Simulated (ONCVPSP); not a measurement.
# Pseudopotential generation for phosphorus: ONCV, LDA (Perdew-Wang 92)

Do these settings give a usable potential? It is generated, then checked for transferability, scattering, ghosts and hardness.

The numbers are computed with ONCVPSP 4.0.1 (LDA (Perdew-Wang 92), scalar-relativistic, spin-unpolarised reference atom).

**1. The design**

The settings as typed:

* element: phosphorus (P, Z = 15)
* type: optimised norm-conserving Vanderbilt (ONCV)
* frozen core: [Ne]
* valence charge: 5
* reference configuration: 3s2 3p1.5 (charge +1.5)
* partial waves: 3s: rc 1.40 bohr, ncon 4, nbas 9, qcut 4.6 1/bohr, 3 projectors, debl 0.3 Ha; 3p: rc 1.75 bohr, ncon 4, nbas 7, qcut 4.6 1/bohr, 2 projectors, debl 3.3 Ha; d scattering state at 0.2 Ha: rc 1.70 bohr, ncon 4, nbas 7, qcut 5.2 1/bohr, 1 projector
* local potential: polynomial inside 1.05 bohr (lpopt 3, dvloc0 4 Ha)
* core correction: Teter function, fcfact 5, rcfact 1.6

An earlier all-electron run gives the scale for the radii.

All-electron outer shells of the reference configuration (LDA (PZ), scalar-relativistic, ld1.x):

```json
{"shell": "2s", "level (eV)": "-189.95", "outermost node (bohr)": "0.14", "outermost maximum (bohr)": "0.42"}
{"shell": "2p", "level (eV)": "-141.37", "outermost node (bohr)": "–", "outermost maximum (bohr)": "0.35"}
{"shell": "3s", "level (eV)": "-28.52", "outermost node (bohr)": "0.65", "outermost maximum (bohr)": "1.52"}
{"shell": "3p", "level (eV)": "-19.20", "outermost node (bohr)": "0.64", "outermost maximum (bohr)": "1.70"}
```

**2. Generation**

Input file P.dat:

```
# ATOM AND REFERENCE CONFIGURATION
# atsym  z   nc   nv     iexc    psfile
  P 15.00    3    2  -001012      upf
#
#   n    l    f
    1    0    2.00
    2    0    2.00
    2    1    6.00
    3    0    2.00
    3    1    1.50
#
# PSEUDOPOTENTIAL AND OPTIMIZATION
# lmax
    2
#
#   l,   rc,      ep,       ncon, nbas, qcut
    0    1.40    0.00    4    9    4.60
    1    1.75    0.00    4    7    4.60
    2    1.70    0.20    4    7    5.20
#
# LOCAL POTENTIAL
# lloc, lpopt,  rc(5),   dvloc0
    4    3    1.05    4.00
#
# VANDERBILT-KLEINMAN-BYLANDER PROJECTORs
# l, nproj, debl
    0    3    0.30
    1    2    3.30
    2    1    2.00
#
# MODEL CORE CHARGE
# icmod, fcfact, rcfact
    3    5.00    1.60
#
# LOG DERIVATIVE ANALYSIS
# epsh1, epsh2, depsh
   -3.00    5.00    0.02
#
# OUTPUT GRID
# rlmax, drl
    6.00    0.01
#
# TEST CONFIGURATIONS
# ncnf
    4
# nvcnf
#   n    l    f
    2
    3    0    2.00
    3    1    3.00
#
    2
    3    0    2.00
    3    1    2.00
#
    2
    3    0    2.00
    3    1    1.00
#
    2
    3    0    1.00
    3    1    3.00
#
```

On the command line:

```
$ oncvpsp.x < P.dat > P.out
```

What the program wrote to P.out (without the consistency checks and plot data):

```text
ONCVPSP  (Optimized Norm-Conservinng Vanderbilt PSeudopotential)
scalar-relativistic version 4.0.1

#   n    l    f        energy (Ha)
    1    0    2.00    -7.6927427E+01
    2    0    2.00    -6.9809193E+00
    2    1    6.00    -5.1953665E+00
    3    0    2.00    -1.0480143E+00
    3    1    1.50    -7.0539417E-01

Reference configufation results
  iterations    25
  all-electron total energy (Ha)   -3.40120609D+02

Begin loop to  construct optimized pseudo wave functions
and semi-local pseudopoentials for all angular momenta

WARNING wellstate: negative energy specified for n= 4 l=  0
WARNING scattering state with energy  0.25000000
WARNING will be used for the first projector

   Wellstate for l =  0  n =  4
     eigenvalue =   0.2500
     asymptotic potential =   0.7500
     half-point radius =  2.8171

   Wellstate for l =  0  n =  5
     eigenvalue =   0.5500
     asymptotic potential =   1.0500
     half-point radius =  5.0788

Calculating optimized projector #   1

 for l=   0

    Fraction of norm inside rc  0.296767
    Optimizing pswf for qcut=   4.60 a_B^-1,  ecut=  10.56 Ha
    Residual kinetic energy error=  8.99D-04 Ha

    Energy error per electron        Cutoff
         Ha          eV             Ha
         0.01000     0.27211        7.27
         0.00100     0.02721       10.56
         0.00010     0.00272       28.82
         0.00001     0.00027       86.13

Calculating optimized projector #   2

 for l=   0

    Fraction of norm inside rc  0.109537
    Optimizing pswf for qcut=   4.60 a_B^-1,  ecut=  10.56 Ha
    Residual kinetic energy error=  1.71D-03 Ha

    Energy error per electron        Cutoff
         Ha          eV             Ha
         0.01000     0.27211        7.28
         0.00100     0.02721       19.46
         0.00010     0.00272      139.26
         0.00001     0.00027      163.14

Calculating optimized projector #   3

 for l=   0

    Fraction of norm inside rc  0.063040
    Optimizing pswf for qcut=   4.60 a_B^-1,  ecut=  10.56 Ha
    Residual kinetic energy error=  1.20D-03 Ha

    Energy error per electron        Cutoff
         Ha          eV             Ha
         0.01000     0.27211        6.75
         0.00100     0.02721       12.08
         0.00010     0.00272       96.88
         0.00001     0.00027      190.56

   Wellstate for l =  1  n =  5
     eigenvalue =   2.5946
     asymptotic potential =   3.0946
     half-point radius =  2.9902

Calculating optimized projector #   1

 for l=   1

    Fraction of norm inside rc  0.396105
    Optimizing pswf for qcut=   4.59 a_B^-1,  ecut=  10.54 Ha
    Residual kinetic energy error=  1.94D-04 Ha

    Energy error per electron        Cutoff
         Ha          eV             Ha
         0.01000     0.27211        3.33
         0.00100     0.02721        5.23
         0.00010     0.00272       13.55
         0.00001     0.00027       41.58

Calculating optimized projector #   2

 for l=   1

    Fraction of norm inside rc  0.097701
    Optimizing pswf for qcut=   4.59 a_B^-1,  ecut=  10.54 Ha
    Residual kinetic energy error=  2.19D-03 Ha

    Energy error per electron        Cutoff
         Ha          eV             Ha
         0.01000     0.27211        7.01
         0.00100     0.02721       11.57
         0.00010     0.00272       23.13
         0.00001     0.00027       45.59

WARNING wellstate: moderately localized bound state found for n= 3 l=  2
WARNING scattering state with energy  0.05000000
WARNING will be used for the first projector

   Wellstate for l =  2  n =  4
     eigenvalue =   0.0500
     asymptotic potential =   0.5500
     half-point radius =  7.8271

Calculating optimized projector #   1

 for l=   2

    Fraction of norm inside rc  0.119502
    Optimizing pswf for qcut=   5.19 a_B^-1,  ecut=  13.48 Ha
    Residual kinetic energy error=  1.86D-03 Ha

    Energy error per electron        Cutoff
         Ha          eV             Ha
         0.01000     0.27211        9.57
         0.00100     0.02721       15.34
         0.00010     0.00272       51.58
         0.00001     0.00027       61.40

Construct Vanderbilt / Kleinmman-Bylander projectors

B matrix Hermiticity error, ll=   0
   1   2    6.5033E-05
   1   3   -6.3212E-05
   2   3    8.5085E-06

  Orthonormal projector coefficients -1.3364E+02  7.3988E+00  1.7831E+00

B matrix Hermiticity error, ll=   1
   1   2   -1.4334E-04

  Orthonormal projector coefficients  2.4251E+00  5.9110E-01

Model core correction analysis
  based on d2Exc/dn_idn_j

d2excae - all-electron derivatives

   -4.248389D-02   -3.808401D-02
   -3.808452D-02   -3.714726D-02

d2excps - pseudofunction derivatives with no core correction

   -4.967772D-02   -4.331341D-02
   -4.331613D-02   -4.087303D-02

rms 2nd derivative error    5.485182E-03

rmatch, rhocmatch    1.0534    1.1165

Teter function model core charge with specified parameters

d2excps - pseudofunction derivatives with core correction

   -3.886608D-02   -3.537692D-02
   -3.537605D-02   -3.499173D-02

rms 2nd derivative error    2.846007E-03

Pseudoatom total energy   -5.835817

Diagnostic tests using Vanderbilt-Kleinman-Bylander pseudopotentials
  1 or more projectors used as specified by nproj input data

   l    rcore       rmatch      e in        delta e   norm test  slope test

   0   1.4037327   1.4463531  -1.0480143  -0.0000031   1.0000358   0.9999937
   0   1.4037327   1.4463531   0.2500000   0.0000096   1.0001587   1.0001587
   0   1.4037327   1.4463531   0.5500000   0.0000103   1.0001723   1.0001723

   1   1.7514983   1.8046776  -0.7053942  -0.0000010   1.0000263   1.0000613
   1   1.7514983   1.8046776   2.5946058   0.0000342   1.0001734   1.0001734

   2   1.7100854   1.7620073   0.0500000   0.0000068   1.0000029   1.0000029

 Testing for bound ghosts
   n   l    E NL Schr. Eq   E Basis Diag.   E Cutoff

       0                       -6.035745    225.97  WARNING - GHOST(-)
   1   0       -1.048017       -1.038547    225.97

   2   1       -0.705395       -0.701240     72.01

   3   2       -0.284451       -0.242773     62.61

 Testing for highly-localized positive-energy ghosts
       l    <radius>/rc     E Basis Diag.   E Cutoff

       0        0.583419       14.727554    225.97  WARNING - GHOST(+)

Test configuration 0

   n   l     f        eae           eps        diff
   1   0  2.0000  -76.92742667
   2   0  2.0000   -6.98091929
   2   1  6.0000   -5.19536653
   3   0  2.0000   -1.04801430   -1.04801737   -3.08D-06
   3   1  1.5000   -0.70539417   -0.70539518   -1.01D-06

    Total energies and differences
      AE_ref= -3.40120609D+02  AE_tst= -3.40120609D+02  dif=  0.00D+00
      PS_ref= -5.83581665D+00  PS_tst= -5.83581665D+00  dif=  0.00D+00
      PSP excitation error=  0.00D+00

Test configuration 1

   n   l     f        eae           eps        diff
   1   0  2.0000  -76.29386425
   2   0  2.0000   -6.36303011
   2   1  6.0000   -4.57593588
   3   0  2.0000   -0.51509877   -0.51472662    3.72D-04
   3   1  3.0000   -0.20567720   -0.20551664    1.61D-04

    Total energies and differences
      AE_ref= -3.40120609D+02  AE_tst= -3.40788524D+02  dif= -6.68D-01
      PS_ref= -5.83581665D+00  PS_tst= -6.50355628D+00  dif= -6.68D-01
      PSP excitation error= -1.75D-04

Test configuration 2

   n   l     f        eae           eps        diff
   1   0  2.0000  -76.69251467
   2   0  2.0000   -6.75345393
   2   1  6.0000   -4.96718825
   3   0  2.0000   -0.85702788   -0.85678015    2.48D-04
   3   1  2.0000   -0.52553780   -0.52539421    1.44D-04

    Total energies and differences
      AE_ref= -3.40120609D+02  AE_tst= -3.40427834D+02  dif= -3.07D-01
      PS_ref= -5.83581665D+00  PS_tst= -6.14301796D+00  dif= -3.07D-01
      PSP excitation error= -2.35D-05

Test configuration 3

   n   l     f        eae           eps        diff
   1   0  2.0000  -77.18409326
   2   0  2.0000   -7.22761437
   2   1  6.0000   -5.44299769
   3   0  2.0000   -1.24992856   -1.25039373   -4.65D-04
   3   1  1.0000   -0.89633635   -0.89664746   -3.11D-04

    Total energies and differences
      AE_ref= -3.40120609D+02  AE_tst= -3.39720632D+02  dif=  4.00D-01
      PS_ref= -5.83581665D+00  PS_tst= -5.43574890D+00  dif=  4.00D-01
      PSP excitation error= -9.13D-05

Test configuration 4

   n   l     f        eae           eps        diff
   1   0  2.0000  -76.74569120
   2   0  2.0000   -6.80618468
   2   1  6.0000   -5.01918296
   3   0  1.0000   -0.88246266   -0.88250433   -4.17D-05
   3   1  3.0000   -0.54708444   -0.54711454   -3.01D-05

    Total energies and differences
      AE_ref= -3.40120609D+02  AE_tst= -3.40094382D+02  dif=  2.62D-02
      PS_ref= -5.83581665D+00  PS_tst= -5.80960698D+00  dif=  2.62D-02
      PSP excitation error=  1.75D-05
```

Wall time 3.3 s (1 thread, shared host).

The projector energies used in the s channel were -1.048, 0.250, 0.550 Ha; the program set a typed value aside. The projector energies used in the d channel were 0.050 Ha; the program set a typed value aside.

All-electron and pseudo partial waves u(r) = r·R(r), from the program's wave files:

```tsv
r (bohr)	3p AE	3p PS
0.088	-0.1303	0.0051
0.175	-0.2813	0.0200
0.262	-0.3465	0.0447
0.350	-0.3298	0.0790
0.438	-0.2564	0.1219
0.525	-0.1520	0.1712
0.612	-0.0332	0.2258
0.700	0.0896	0.2844
0.788	0.2074	0.3450
0.875	0.3146	0.4052
0.962	0.4101	0.4647
1.050	0.4936	0.5227
1.138	0.5639	0.5769
1.225	0.6207	0.6251
1.312	0.6657	0.6663
1.400	0.6999	0.6995
1.487	0.7237	0.7234
1.575	0.7387	0.7386
1.662	0.7457	0.7456
1.750	0.7458	0.7458
1.838	0.7399	0.7399
1.925	0.7292	0.7292
2.012	0.7143	0.7143
2.100	0.6959	0.6959
2.188	0.6748	0.6748
2.275	0.6519	0.6519
```

Densities times 4π (e/bohr³); a dash where the program caps the true core:

```tsv
r (bohr)	pseudo valence	true core	model core
0.088	0.08752	–	5.534
0.262	0.1699	–	5.171
0.438	0.3347	–	4.503
0.612	0.5664	–	3.659
0.788	0.8198	–	2.754
0.962	1.024	2.146	1.923
1.138	1.135	0.6098	1.228
1.312	1.111	0.1764	0.7179
1.487	0.9709	0.05097	0.3764
1.662	0.7817	0.01482	0.174
1.838	0.5951	0.004299	0.06823
2.012	0.4382	0.001276	0.02188
2.188	0.3132	0.0003759	0.004942
```

**3. The configuration tests of the same run**

The tests as a table, with energies relative to 3s2 3p1.5.

| valence configuration | charge | ΔE all-electron (eV) | error AE − PS (meV) |
| --- | --- | --- | --- |
| 3s2 3p3 | 0 | -18.175 | -4.8 |
| 3s2 3p2 | +1 | -8.360 | -0.6 |
| 3s2 3p1 | +2 | 10.884 | -2.5 |
| 3s1 3p3 | +1 | 0.714 | +0.5 |

**4. Does it scatter like the atom?**

Taken from the files of the generation run. The phase is arctan(r·R′/R) of the radial function R, unwrapped, with energies in Ha. A pole is an energy at which the radial function vanishes at the test radius. The pseudo phase is shifted by a multiple of π to meet the all-electron one at the reference energy. Levels narrower than the energy grid can be missing from the poles. The last column is the largest difference on the grid between −0.5 and +0.5 Ha.

| channel | radius (bohr) | reference (Ha) | poles AE | poles PS | window around the reference with phases within 0.05 rad (Ha) | largest difference near zero (rad) |
| --- | --- | --- | --- | --- | --- | --- |
| s | 1.42 | -1.05 | 3.04 | 3.04 | the whole range | 0.000 |
| p | 1.77 | -0.71 | 1.19 | 1.19 | below 4.0 | 0.001 |
| d | 1.73 | 0.05 | 1.61 | 1.68 | below 2.6 | 0.002 |

Phases (rad) along the scan:

```tsv
E (Ha)	d AE	d PS	p AE	p PS
-2.98	1.226	1.227	1.156	1.152
-2.54	1.180	1.181	1.069	1.065
-2.10	1.113	1.115	0.920	0.917
-1.66	1.007	1.010	0.624	0.621
-1.22	0.818	0.822	-0.002	-0.004
-0.78	0.421	0.426	-0.751	-0.751
-0.34	-0.324	-0.322	-1.152	-1.153
0.10	-0.956	-0.956	-1.347	-1.347
0.54	-1.263	-1.261	-1.460	-1.461
0.98	-1.425	-1.421	-1.539	-1.540
1.42	-1.532	-1.522	-1.603	-1.604
1.86	-1.618	-1.600	-1.664	-1.664
2.30	-1.704	-1.671	-1.730	-1.730
2.74	-1.812	-1.746	-1.818	-1.818
3.18	-1.991	-1.842	-1.958	-1.959
3.62	-2.413	-1.990	-2.251	-2.263
4.06	-3.427	-2.274	-3.007	-3.070
4.50	-4.115	-2.911	-3.899	-3.961
4.94	-4.363	-3.732	-4.264	-4.304
```

**5. Convergence and ghost test**

From the same output: the cutoffs (Ha) at which the residual kinetic energy of the hardest occupied pseudo-wave falls to 1 and 0.1 mHa per electron are 11 Ha and 29 Ha.

The program's own ghost test: GHOST(-) flagged for s at -164.2 eV; GHOST(+) flagged for s at 400.8 eV.

Cutoff (Ha) at which the first wave of each channel reaches a given error (Ha per electron):

```tsv
error	s	p	d
1.0e-02	7.3	3.3	9.6
3.2e-03	8.9	4.1	12.2
1.0e-03	10.6	5.2	15.3
3.2e-04	15.9	9.1	34.9
1.0e-04	28.8	13.5	51.6
3.2e-05	53.1	33.5	56.9
1.0e-05	86.1	41.6	61.4
```

**6. What came out**

```
                                                quantity                                    value
  cutoffs for 1 and 0.1 mHa per electron, occupied waves                          11 Ha and 29 Ha
                                            bound ghosts                          s at -164.24 eV
                                          GHOST(+) flags                              s at 401 eV
                            largest test error (AE − PS)                    -4.8 meV, for 3s2 3p3
largest phase difference near zero energy, channels read                                0.002 rad
 rms error of d²Exc/dn², without and with the model core                        5.49 and 2.85 mHa
                 projector energies reset by the program  s: -1.048, 0.250, 0.550 Ha; d: 0.050 Ha
```

In words: It has a bound ghost (s), a state that the atom doesn't have, and that rules the file out. By total energies transferability is very good: the largest error is 4.8 meV on 18.2 eV, for 3s2 3p3. Atomic tests can pass in spite of a ghost, since they solve only for the levels asked. By its cutoff, 11 Ha for the looser tolerance, it is soft on the atom at that tolerance. The tighter tolerance needs 29 Ha, and converged work needs a cutoff nearer that. At the looser tolerance the 3s wave is the slowest; 3p needs 5 Ha. That counts occupied waves only; other projectors can need more. Near zero energy the phases of the channels with partial waves agree within 0.002 rad. The program also flags highly localised states, GHOST(+) (s).
